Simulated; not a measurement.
# TlMo3: one candidate structure, part 3 of 3

Where does TlMo3 go from the start given, A15 type (Pm-3n, No. 223)?

DFT PBE, scalar-relativistic, plane waves, PAW.

## Step 4: Full relaxation (candidate A)

input.yaml

```yaml
crystal:
  lattice:
    - [5.1583590287, 0.0, 0.0]
    - [0.0, 5.1583590287, 0.0]
    - [0.0, 0.0, 5.1583590287]
  atoms:
    - { symbol: Tl, position: [0.0, 0.0, 0.0] }
    - { symbol: Tl, position: [0.5, 0.5, 0.5] }
    - { symbol: Mo, position: [0.0, 0.5, 0.25] }
    - { symbol: Mo, position: [0.0, 0.5, 0.75] }
    - { symbol: Mo, position: [0.25, 0.0, 0.5] }
    - { symbol: Mo, position: [0.75, 0.0, 0.5] }
    - { symbol: Mo, position: [0.5, 0.75, 0.0] }
    - { symbol: Mo, position: [0.5, 0.25, 0.0] }
basis:
  ecutwfc: 420
kpoints:
  mp_grid: { grid: [8, 8, 8] }
hamiltonian:
  xc: pbe
scf:
  occupations: { method: gaussian, width: 0.1 }
output:
  forces: true
  stress: true
  eigenvalues: true
relax:
  adjacent_minimum: "off"
  f_tol: 0.01
  max_steps: 80
  cell: { stress_tol: 0.05 }
```

Run with:

```sh
$ dft run input.yaml --threads 1 --pin off --max-ram 2560MiB --backend cpu --events-out ev --progress --plain --runs-dir out
```

What it wrote:

```text
Warning: RAYON_NUM_THREADS=1 ignored (pool sized by the plan → 1); use --threads N
Engine: dft, x86_64-unknown-linux-gnu
Pseudopotentials: kind: paw
Pseudopotential: Tl, paw, valence charge 13, recommended cutoff 420 eV (normal), Tl.paw
Pseudopotential: Mo, paw, valence charge 14, recommended cutoff 420 eV (normal), Mo.paw
Functional definition: PBE
  parameter kappa = 0.804
  parameter beta = 0.06672455060314922
  exchange = pbe_x(kappa = kappa, mu = beta*pi^2/3)
  correlation = pbe_c(beta = beta)
Crystal: 8 atoms, lattice volume = 137.257 Å³
Basis set: ecut = 420 eV, 2721 PW (Γ), exchange–correlation on 72×72×72 points (8 copies of the dense FFT grid, shifted against one another)
Bands: 66, of which v1, the nominal top of the filled ones, is band 55 counted from 1 (54 counted from 0)
Symmetry: 48 space group operations
Space group: Pm-3n (ITA 223), of the structure as read, at distance tolerance 5.2e-5 Å
k-points: 35 of 512
Non-local potential: Tl, projectors of the file, l = 0: 2, l = 1: 2, l = 2: 2, l = 3: 1
Non-local potential: Mo, projectors of the file, l = 0: 3, l = 1: 2, l = 2: 2, l = 3: 1
PAW form: soft (Blöchl's): semilocal exchange-correlation on the pseudo side does not see the compensation charge
PAW one-centre angular grid: Tl, 590 points (default); XC on 64 Gauss nodes
PAW one-centre angular grid: Mo, 590 points (default); XC on 64 Gauss nodes
Initial density: superposition of atomic densities (neutral atoms: chi_scale 0, normalization atom), corrected by the library's trained network
Initial wavefunctions: pseudopotential atomic-orbital guess
Functional: x = pbe(κ = 0.804, μ = 0.2195149727645171), c = pbe(β = 0.06672455060314922)
SCF iter   1: F=—  HF=-52620.776414 eV  |F-HF|=—  |Δ(HF+E_count)|=         —  Δρ=6.79e-3  dr2=4.62e-2  ethr=1.77e-3  ⟨swp⟩=5.2  Hψ=7467  notcnv=0
preconditioner: auto → Kerker (q_TF=auto, 2.629 Å⁻¹)  [metal: Δε(μ)=0.047 eV  Ē_g=7.289 eV  σ=0.100 eV  W_gap=0.25  n_scr=32 (ndim 8)  ℏωp=25.0 eV  f_vac=0.000  D(μ)=5.39/eV (n_scr^D=32)]
SCF iter   2: F=—  HF=-52620.768099 eV  |F-HF|=—  |Δ(HF+E_count)|=   8.31e-3  Δρ=3.31e-3  dr2=1.08e-2  ethr=4.20e-5  ⟨swp⟩=3.0  Hψ=4120  notcnv=0
SCF iter   3: F=—  HF=-52620.765637 eV  |F-HF|=—  |Δ(HF+E_count)|=   2.46e-3  Δρ=5.34e-4  dr2=2.04e-4  ethr=9.80e-6  ⟨swp⟩=3.0  Hψ=4113  notcnv=0
SCF iter   4: F=—  HF=-52620.765685 eV  |F-HF|=—  |Δ(HF+E_count)|=   4.87e-5  Δρ=1.01e-4  dr2=9.47e-6  ethr=1.86e-7  ⟨swp⟩=2.7  Hψ=3348  notcnv=0
SCF iter   5: F=—  HF=-52620.765796 eV  |F-HF|=—  |Δ(HF+E_count)|=   1.11e-4  Δρ=1.69e-5  dr2=3.31e-7  ethr=8.61e-9  ⟨swp⟩=2.6  Hψ=3590  notcnv=0
SCF iter   6: F=-52620.765796 eV  HF=-52620.765796 eV  |F-HF|=4.47e-9  |Δ(HF+E_count)|=   1.92e-8  Δρ=4.08e-6  dr2=1.79e-8  ethr=9.09e-11  ⟨swp⟩=8.0  Hψ=8378  notcnv=0
SCF 1 converged in 6 iterations: F = -52620.765796 eV  dr2 = 1.79e-8
relax step   1: F+E_penalty+E_count = -52620.76579572 eV  Δ(F+E_penalty+E_count) = +0.000e0 eV  max|allowed force component| = 4.897e-18 eV/Å  Δτ_max = 0.0000 Å  P = -0.736 GPa  Ω = 137.257 Å³  (6 SCF iters, dr2 threshold 1.00e-7 eV, accepted)
Crystal: 8 atoms, lattice volume = 135.449 Å³
Basis set: ecut = 420 eV, 2601 PW (Γ), exchange–correlation on 72×72×72 points (8 copies of the dense FFT grid, shifted against one another)
Initial density: handed on by an earlier stage of this run
Initial wavefunctions: those handed on with the density
iter 1 solved again at ethr=4.88e-7 eV; its pass at ethr=3.10e-3 eV (dr2=5.37e-4 eV) is discarded
SCF iter   1: F=—  HF=-52620.759351 eV  |F-HF|=—  |Δ(HF+E_count)|=         —  Δρ=7.20e-4  dr2=5.31e-4  ethr=4.88e-7  ⟨swp⟩=2.9  Hψ=11629  notcnv=0
preconditioner: auto → Kerker (q_TF=auto, 2.635 Å⁻¹)  [metal: Δε(μ)=0.013 eV  Ē_g=7.306 eV  σ=0.100 eV  W_gap=0.08  n_scr=32 (ndim 8)  ℏωp=25.1 eV  f_vac=0.000  D(μ)=5.33/eV (n_scr^D=32)]
SCF iter   2: F=—  HF=-52620.759418 eV  |F-HF|=—  |Δ(HF+E_count)|=   6.71e-5  Δρ=4.48e-4  dr2=2.04e-4  ethr=4.83e-7  ⟨swp⟩=1.0  Hψ=2310  notcnv=0
SCF iter   3: F=—  HF=-52620.759398 eV  |F-HF|=—  |Δ(HF+E_count)|=   1.98e-5  Δρ=5.05e-5  dr2=4.28e-6  ethr=1.86e-7  ⟨swp⟩=2.0  Hψ=3048  notcnv=0
iter 4 did not close the SCF: its close was put off for the readings that it lacked (scf_convergence_deferred on its scf_iter line)
SCF iter   4: F=-52620.759397 eV  HF=-52620.759397 eV  |F-HF|=1.41e-7  |Δ(HF+E_count)|=   1.26e-6  Δρ=1.72e-5  dr2=3.17e-7  ethr=3.89e-9  ⟨swp⟩=2.0  Hψ=3272  notcnv=0
iter 5 did not close the SCF: its close was put off for the readings that it lacked (scf_convergence_deferred on its scf_iter line)
SCF iter   5: F=-52620.759397 eV  HF=-52620.759397 eV  |F-HF|=2.16e-8  |Δ(HF+E_count)|=   8.38e-8  Δρ=3.96e-6  dr2=3.06e-8  ethr=2.88e-10  ⟨swp⟩=2.0  Hψ=3405  notcnv=0
SCF iter   6: F=-52620.759397 eV  HF=-52620.759397 eV  |F-HF|=1.01e-9  |Δ(HF+E_count)|=   5.15e-9  Δρ=1.09e-6  dr2=1.85e-9  ethr=2.78e-11  ⟨swp⟩=1.0  Hψ=6331  notcnv=0
SCF 2 converged in 6 iterations: F = -52620.759397 eV  dr2 = 1.85e-9
relax step   2: F+E_penalty+E_count = -52620.75939691 eV  Δ(F+E_penalty+E_count) = +6.399e-3 eV  max|allowed force component| = 5.267e-18 eV/Å  Δτ_max = 0.0000 Å  P = +2.027 GPa  Ω = 135.449 Å³  energy of the carried Pulay correction = +6.907e-4 eV  (6 SCF iters, dr2 threshold 8.00e-7 eV, rejected (line search))
Crystal: 8 atoms, lattice volume = 136.771 Å³
iter 1 solved again at ethr=2.29e-7 eV; its pass at ethr=3.10e-3 eV (dr2=2.52e-4 eV) is discarded
SCF iter   1: F=—  HF=-52620.767040 eV  |F-HF|=—  |Δ(HF+E_count)|=         —  Δρ=5.28e-4  dr2=2.89e-4  ethr=2.29e-7  ⟨swp⟩=3.0  Hψ=11001  notcnv=0
preconditioner: auto → Kerker (q_TF=auto, 2.631 Å⁻¹)  [metal: Δε(μ)=0.011 eV  Ē_g=7.264 eV  σ=0.100 eV  W_gap=0.06  n_scr=32 (ndim 8)  ℏωp=25.0 eV  f_vac=0.000  D(μ)=5.39/eV (n_scr^D=32)]
SCF iter   2: F=—  HF=-52620.767035 eV  |F-HF|=—  |Δ(HF+E_count)|=   5.27e-6  Δρ=3.30e-4  dr2=1.14e-4  ethr=2.29e-7  ⟨swp⟩=1.0  Hψ=2310  notcnv=0
SCF iter   3: F=—  HF=-52620.767022 eV  |F-HF|=—  |Δ(HF+E_count)|=   1.31e-5  Δρ=3.57e-5  dr2=1.80e-6  ethr=1.04e-7  ⟨swp⟩=2.0  Hψ=3220  notcnv=0
SCF iter   4: F=—  HF=-52620.767121 eV  |F-HF|=—  |Δ(HF+E_count)|=   9.92e-5  Δρ=8.56e-6  dr2=8.39e-8  ethr=1.64e-9  ⟨swp⟩=2.1  Hψ=3388  notcnv=0
SCF iter   5: F=—  HF=-52620.767121 eV  |F-HF|=—  |Δ(HF+E_count)|=   2.17e-8  Δρ=1.77e-6  dr2=7.52e-9  ethr=7.63e-11  ⟨swp⟩=2.0  Hψ=3132  notcnv=0
SCF iter   6: F=—  HF=-52620.767121 eV  |F-HF|=—  |Δ(HF+E_count)|=   1.57e-9  Δρ=5.18e-7  dr2=2.64e-10  ethr=6.84e-12  ⟨swp⟩=2.0  Hψ=3383  notcnv=0
SCF iter   7: F=-52620.767121 eV  HF=-52620.767121 eV  |F-HF|=7.28e-12  |Δ(HF+E_count)|=  4.37e-11  Δρ=1.02e-7  dr2=1.27e-11  ethr=1.00e-12  ⟨swp⟩=4.0  Hψ=8011  notcnv=0
SCF 3 converged in 7 iterations: F = -52620.767121 eV  dr2 = 1.27e-11
relax step   3: F+E_penalty+E_count = -52620.76712107 eV  Δ(F+E_penalty+E_count) = -1.325e-3 eV  max|allowed force component| = 5.358e-18 eV/Å  Δτ_max = 0.0000 Å  P = -0.013 GPa  Ω = 136.771 Å³  energy of the carried Pulay correction = +1.849e-4 eV  (7 SCF iters, accepted)
Initial wavefunctions: pseudopotential atomic-orbital guess (no wavefunctions were taken with the density)
iter 1 solved again at ethr=3.76e-8 eV; its pass at ethr=3.10e-3 eV (dr2=4.14e-5 eV) is discarded
SCF iter   1: F=—  HF=-52620.766811 eV  |F-HF|=—  |Δ(HF+E_count)|=         —  Δρ=8.40e-6  dr2=1.42e-8  ethr=3.76e-8  ⟨swp⟩=3.1  Hψ=13693  notcnv=0
preconditioner: auto → Kerker (q_TF=auto, 2.631 Å⁻¹)  [metal: Δε(μ)=0.011 eV  Ē_g=7.260 eV  σ=0.100 eV  W_gap=0.06  n_scr=32 (ndim 8)  ℏωp=25.0 eV  f_vac=0.000  D(μ)=5.39/eV (n_scr^D=32)]
SCF iter   2: F=—  HF=-52620.766918 eV  |F-HF|=—  |Δ(HF+E_count)|=   1.08e-4  Δρ=4.55e-6  dr2=4.16e-9  ethr=1.29e-11  ⟨swp⟩=2.4  Hψ=4288  notcnv=0
SCF iter   3: F=—  HF=-52620.766918 eV  |F-HF|=—  |Δ(HF+E_count)|=   3.17e-9  Δρ=4.81e-7  dr2=1.61e-10  ethr=3.78e-12  ⟨swp⟩=2.0  Hψ=3936  notcnv=0
iter 4 did not close the SCF: its close was put off for the readings that it lacked (scf_convergence_deferred on its scf_iter line)
SCF iter   4: F=-52620.766918 eV  HF=-52620.766918 eV  |F-HF|=1.46e-11  |Δ(HF+E_count)|=    0.00e0  Δρ=1.81e-7  dr2=2.03e-11  ethr=1.00e-12  ⟨swp⟩=1.0  Hψ=2310  notcnv=0
iter 5 did not close the SCF: its close was put off for the readings that it lacked (scf_convergence_deferred on its scf_iter line)
SCF iter   5: F=-52620.766918 eV  HF=-52620.766918 eV  |F-HF|=0.00e0  |Δ(HF+E_count)|=  1.46e-11  Δρ=3.40e-8  dr2=1.04e-12  ethr=1.00e-12  ⟨swp⟩=1.0  Hψ=2310  notcnv=0
iter 6 did not close the SCF: its close was put off for the readings that it lacked (scf_convergence_deferred on its scf_iter line)
SCF iter   6: F=-52620.766918 eV  HF=-52620.766918 eV  |F-HF|=2.18e-11  |Δ(HF+E_count)|=  7.28e-12  Δρ=6.29e-9  dr2=2.59e-14  ethr=1.00e-12  ⟨swp⟩=1.0  Hψ=2310  notcnv=0
iter 7 did not close the SCF: its close was put off for the readings that it lacked (scf_convergence_deferred on its scf_iter line)
SCF iter   7: F=-52620.766918 eV  HF=-52620.766918 eV  |F-HF|=1.46e-11  |Δ(HF+E_count)|=  1.46e-11  Δρ=1.84e-9  dr2=2.44e-15  ethr=1.00e-12  ⟨swp⟩=1.0  Hψ=2310  notcnv=0
SCF iter   8: F=-52620.766918 eV  HF=-52620.766918 eV  |F-HF|=1.46e-11  |Δ(HF+E_count)|=  2.18e-11  Δρ=4.13e-10  dr2=8.83e-17  ethr=1.00e-12  ⟨swp⟩=1.0  Hψ=4760  notcnv=0
SCF 4 converged in 8 iterations: F = -52620.766918 eV  dr2 = 8.83e-17
relax step   4: F+E_penalty+E_count = -52620.76691844 eV  Δ(F+E_penalty+E_count) = +2.026e-4 eV  max|allowed force component| = 4.698e-18 eV/Å  Δτ_max = 0.0000 Å  P = -0.012 GPa  Ω = 136.771 Å³  stress off target by 1.25e-2 GPa  SCF on the basis re-selected at this cell (its energy is not comparable with the rows above)  (8 SCF iters)
basis re-selected at this cell: Δ(F+E_penalty+E_count) = +2.026e-4 eV, ΔP = +0.001 GPa vs the last step (what re-selecting the basis moved, of the pressure what is left beyond the Pulay correction that the steps carried, after the strain that the cell walked since its last selection, with what the two solves' SCF thresholds leave and, on support functions, any second-order correction that the steps lacked; it is no measure of the basis error at this ecutwfc). This SCF's stress stands 1.25e-2 GPa from its target on what of the cell is left free (relax.cell.stress_tol is 5.00e-2 GPa) and its largest allowed force component is 4.70e-18 eV/Å (relax.f_tol is 1.00e-2 eV/Å): within both
SCF converged after 8 iterations
Free energy (F): -52620.766918 eV
Harris-Foulkes:  -52620.766918 eV  (|F-HF|=1.46e-11)
Internal energy: -52620.739986 eV  (E = F + TS)
E sigma→0 (E₀):  -52620.753452 eV
Entropy (-TS):   -0.026933 eV (-3.367 meV/atom)
Fermi energy:    19.065197 eV
--- Per-component energies (eV) ---
  E_band       = -257.814089
  E_kinetic    = 3321.846008
  E_local      = -6292.675677  (includes V_loc(G=0)·N_el)
  E_nonlocal   = 1493.481644
  E_hartree    = 2149.875319
  E_xc         = -1559.468700
  E_vxc        = -1655.940952  (∫ρ·V_xc dr)
  E_paw        = -39546.051010  (= ΣΔE_a)
  E_vpaw       = -1424.276097  (= ΣTr[D̂ρ^β])
  E_aug_tail   = 0.000345  (compensation charges beyond the density's cutoff)
  E_ewald      = -12187.747916
  E_smearing   = -0.026933  (= −TS)
  E_closure    = 0.000000  (closes the sum)
  Σ components = -52620.766918   (vs F -52620.766918, Δ=0.00e0)
--- Forces (eV/Å), atoms counted from 1 ---
  atom   1  Tl     0.00000000    -0.00000000    -0.00000000
  atom   2  Tl    -0.00000000     0.00000000     0.00000000
  atom   3  Mo     0.00000000     0.00000000     0.00000000
  atom   4  Mo    -0.00000000    -0.00000000    -0.00000000
  atom   5  Mo     0.00000000    -0.00000000     0.00000000
  atom   6  Mo    -0.00000000     0.00000000    -0.00000000
  atom   7  Mo    -0.00000000    -0.00000000    -0.00000000
  atom   8  Mo     0.00000000     0.00000000     0.00000000
  max |Σ_I F_I| component: 2.89e-18 eV/Å
--- Stress (GPa, compression-positive) ---
       -0.012473       0.000000       0.000000
        0.000000      -0.012473       0.000000
        0.000000       0.000000      -0.012473
  P = ⅓ Tr σ = -0.0125 GPa (-0.125 kbar)
--- Band table (eV; the first three rows and the last of 35) ---
  k-point 0: bands = ["-42.0687", "-42.0106", "-42.0106", "-41.8186", "-41.8186", "-41.8186", "-16.8791", "-16.8791", "-16.7565", "-16.2404", "-16.2404", "-16.2404", "-15.9445", "-15.9445", "-15.9445", "-15.9334", "-15.9334", "-15.9334", "-15.8530", "-15.8530", "-15.8530", "-15.3156", "-15.3156", "-15.3156", "7.1926", "7.1926", "7.2885", "7.2885", "7.3075", "7.3075", "7.3075", "7.4119", "7.4119", "7.4119", "9.4006", "11.2483", "14.8764", "14.8764", "14.8764", "15.4046", "15.4046", "15.4794", "15.4794", "15.4794", "15.5497", "16.5603", "16.7129", "16.7129", "16.7129", "17.7927", "17.7927", "17.7927", "17.9447", "17.9447", "19.9788", "19.9788", "19.9788", "20.9606", "20.9606", "21.4608", "21.4608", "21.4608", "21.4805", "21.4805", "21.4805", "22.0573"]
  k-point 1: bands = ["-42.0648", "-42.0122", "-42.0051", "-41.8266", "-41.8186", "-41.8186", "-16.8770", "-16.8510", "-16.7356", "-16.2387", "-16.2387", "-16.2273", "-15.9662", "-15.9662", "-15.9448", "-15.9410", "-15.9090", "-15.9090", "-15.8571", "-15.8571", "-15.8565", "-15.3779", "-15.3157", "-15.3157", "7.1908", "7.2022", "7.2816", "7.2885", "7.3042", "7.3042", "7.3104", "7.4028", "7.4028", "7.4068", "9.4999", "11.2108", "14.9324", "14.9324", "15.0332", "15.0485", "15.3488", "15.5347", "15.5347", "15.6682", "15.7751", "16.4846", "16.6232", "16.6426", "16.6426", "17.7760", "17.8819", "17.8819", "17.9830", "18.0109", "19.9666", "19.9666", "19.9803", "20.7951", "20.8423", "21.3593", "21.3593", "21.4318", "21.4318", "21.5467", "21.5967", "22.1613"]
  k-point 2: bands = ["-42.0552", "-42.0169", "-41.9880", "-41.8494", "-41.8186", "-41.8186", "-16.8710", "-16.8298", "-16.6144", "-16.2349", "-16.2349", "-16.1913", "-15.9848", "-15.9848", "-15.9771", "-15.9312", "-15.8852", "-15.8852", "-15.8665", "-15.8656", "-15.8656", "-15.5532", "-15.3161", "-15.3161", "7.1885", "7.2256", "7.2621", "7.2879", "7.2921", "7.2921", "7.3192", "7.3851", "7.3851", "7.3927", "9.7802", "11.1033", "14.5766", "14.9510", "15.0812", "15.0812", "15.6229", "15.6229", "15.6894", "15.8766", "16.1429", "16.2521", "16.6163", "16.6163", "16.8003", "17.7110", "17.9408", "17.9408", "18.0102", "18.0741", "19.8549", "19.9583", "19.9583", "20.5263", "20.6202", "21.1795", "21.1795", "21.3257", "21.3550", "21.3550", "21.6858", "21.7509"]
  k-point 34: bands = ["-41.9253", "-41.9253", "-41.9253", "-41.9253", "-41.9253", "-41.9253", "-16.1838", "-16.1838", "-16.1543", "-16.1543", "-16.1543", "-16.1543", "-16.1543", "-16.1543", "-15.9416", "-15.9416", "-15.9416", "-15.9416", "-15.9416", "-15.9416", "-15.9058", "-15.9058", "-15.9058", "-15.9058", "7.2484", "7.2484", "7.2484", "7.2484", "7.2639", "7.2639", "7.2639", "7.2639", "7.2639", "7.2639", "11.4044", "11.4044", "15.4227", "15.4227", "15.4227", "15.4227", "15.4227", "15.4227", "16.8373", "16.8373", "16.8373", "16.8373", "16.8373", "16.8373", "18.2189", "18.2189", "18.2189", "18.2189", "18.2189", "18.2189", "18.4744", "18.4744", "18.4744", "18.4744", "20.2145", "20.2145", "20.2145", "20.2145", "20.2145", "20.2145", "21.3232", "21.3232"]
--- Relaxed structure (3 steps of the walk, 2 accepted, 1 SCFs on fresh bases) ---
  F+E_penalty+E_count = -52620.76691844 eV   max|allowed force component| = 4.698e-18 eV/Å   (the final SCF, on the basis selected at the relaxed cell)
  cell:  # Å, volume = 136.7707 Å³
    - [5.152258951222574, -1.2839532962581572e-34, 3.209883240645393e-35]
    - [-1.2839532962581572e-34, 5.152258951222574, 0.0]
    - [3.209883240645393e-35, 0.0, 5.152258951222574]
  atoms:
    - { symbol: Tl, position: [7.869506178717207e-37, 3.342261311424284e-38, -6.350296491706162e-37] }
    - { symbol: Tl, position: [0.5, 0.5, 0.5] }
    - { symbol: Mo, position: [-3.9499451862283413e-38, 0.5, 0.25] }
    - { symbol: Mo, position: [-3.949945186228408e-38, 0.5, 0.75] }
    - { symbol: Mo, position: [0.25, 1.4107381153584552e-35, 0.5] }
    - { symbol: Mo, position: [0.75, -1.2339021077903693e-35, 0.5] }
    - { symbol: Mo, position: [0.5, 0.75, -7.808737791236768e-37] }
    - { symbol: Mo, position: [0.5, 0.25, -7.808737791236768e-37] }
```

It took 42 s on 1 thread of Intel Xeon 6975P-C (Granite Rapids), shared host; peak memory 0.58 GiB.

The steps of the relaxation:

| step | E - E(step 1) (eV/cell) | largest force component (eV/Å) | pressure (GPa) | volume (Å³) |
| --- | --- | --- | --- | --- |
| 1 | 0.0000 | 0.0000 | -0.74 | 137.26 |
| 2 | 0.0064 | 0.0000 | 2.03 | 135.45 |
| 3 | -0.0013 | 0.0000 | -0.01 | 136.77 |
| 4 | -0.0011 | 0.0000 | -0.01 | 136.77 |

Step 1 is the start. Step 4 repeats the geometry before it on a plane-wave basis chosen anew for that cell, so its energy need not be comparable with the rows above. Step 2 was tried and not accepted.

|  | before | after | change |
| --- | --- | --- | --- |
| a (Å) | 5.158 | 5.152 | -0.1 % |
| b (Å) | 5.158 | 5.152 | -0.1 % |
| c (Å) | 5.158 | 5.152 | -0.1 % |
| volume (Å³/atom) | 17.16 | 17.10 | -0.4 % |
| shortest distance (Å) | 2.579 | 2.576 | -0.1 % |
| space group (0.01 Å) | Pm-3n | Pm-3n | same |

Forces and stress were held to the start's 48 operations: a distortion of lower symmetry was not tested.

## Step 5: Changing settings: ecutwfc 500 eV, scf.algorithm density_mixing

input.yaml, as its differences from that of step 4:

```diff
@@ -2,5 +2,5 @@
   lattice:
-    - [5.1583590287, 0.0, 0.0]
-    - [0.0, 5.1583590287, 0.0]
-    - [0.0, 0.0, 5.1583590287]
+    - [5.1522589512, 0.0, 0.0]
+    - [0.0, 5.1522589512, 0.0]
+    - [0.0, 0.0, 5.1522589512]
   atoms:
@@ -15,3 +15,3 @@
 basis:
-  ecutwfc: 420
+  ecutwfc: "500 eV"
 kpoints:
@@ -22,10 +22,6 @@
   occupations: { method: gaussian, width: 0.1 }
+  algorithm: density_mixing
 output:
   forces: true
+  eigenvalues: true
   stress: true
-  eigenvalues: true
-relax:
-  adjacent_minimum: "off"
-  f_tol: 0.01
-  max_steps: 80
-  cell: { stress_tol: 0.05 }
```

Run with:

```sh
$ dft run input.yaml --threads 1 --pin off --max-ram 2560MiB --backend cpu --events-out ev --progress --plain --runs-dir out
```

What it wrote, cut to the lines that bear on the results:

```text
Warning: RAYON_NUM_THREADS=1 ignored (pool sized by the plan → 1); use --threads N
[...]
[... 4 set-up lines as earlier in the session ...]
[...]
Crystal: 8 atoms, lattice volume = 136.771 Å³
[...]
  atom   5  Mo    -0.00000000     0.00000000     0.00000000
  atom   6  Mo    -0.00000000    -0.00000000     0.00000000
  atom   7  Mo    -0.00000000     0.00000000     0.00000000
  atom   8  Mo     0.00000000    -0.00000000     0.00000000
[...]
--- Stress (GPa, compression-positive) ---
       -0.026190      -0.000000       0.000000
       -0.000000      -0.026190       0.000000
        0.000000       0.000000      -0.026190
  P = ⅓ Tr σ = -0.0262 GPa (-0.262 kbar)
--- Band table (eV; the first three rows and the last of 35) ---
[...]
```

It took 9.2 s on 1 thread of Intel Xeon 6975P-C (Granite Rapids), shared host; peak memory 0.62 GiB.

```tsv
run	ending	energy change	pressure (GPa)	gap (eV)	force (eV/Å)	cycles	time
step 4	converged	0	0.0	0.00	0.00	-	42 s
variant	converged	-1.1 meV/atom	0.0	0.00	0.00	6	9.2 s
```

Changing the cutoff and solver moves the energy by -1.1 meV/atom. More plane waves (500 against 420 eV) lower the energy, so the reference carries about that much basis error.

## Step 6: Ranking

This closing draws on all 3 parts.

Formation energies count from the elements, computed with the same settings in runs not shown here.

Rows marked E are candidates relaxed earlier by the same steps.

| candidate | start | space group at the end | atoms | volume (Å³/atom) | energy above the lowest (meV/atom) | gap on the mesh (eV) | formation energy (eV/atom) |
| --- | --- | --- | --- | --- | --- | --- | --- |
| A | A15 type (Pm-3n, No. 223) | Pm-3n | 8 | 17.10 | 0.0 | 0.00 | +0.461 |
| E1 | Cu3Au (L1_2) type (Pm-3m, No. 221) | Pm-3m | 4 | 17.07 | 138.4 | 0.00 | +0.600 |

What this shows: A (Pm-3n) is lowest, 138 meV/atom under E1. Other structures, not tried here, may lie lower. The lowest formation energy here, +0.46 eV/atom, is positive, so the elements lie lower than the structures tried; another structure of the compound can lie lower. Spin-orbit coupling is left out for Tl.
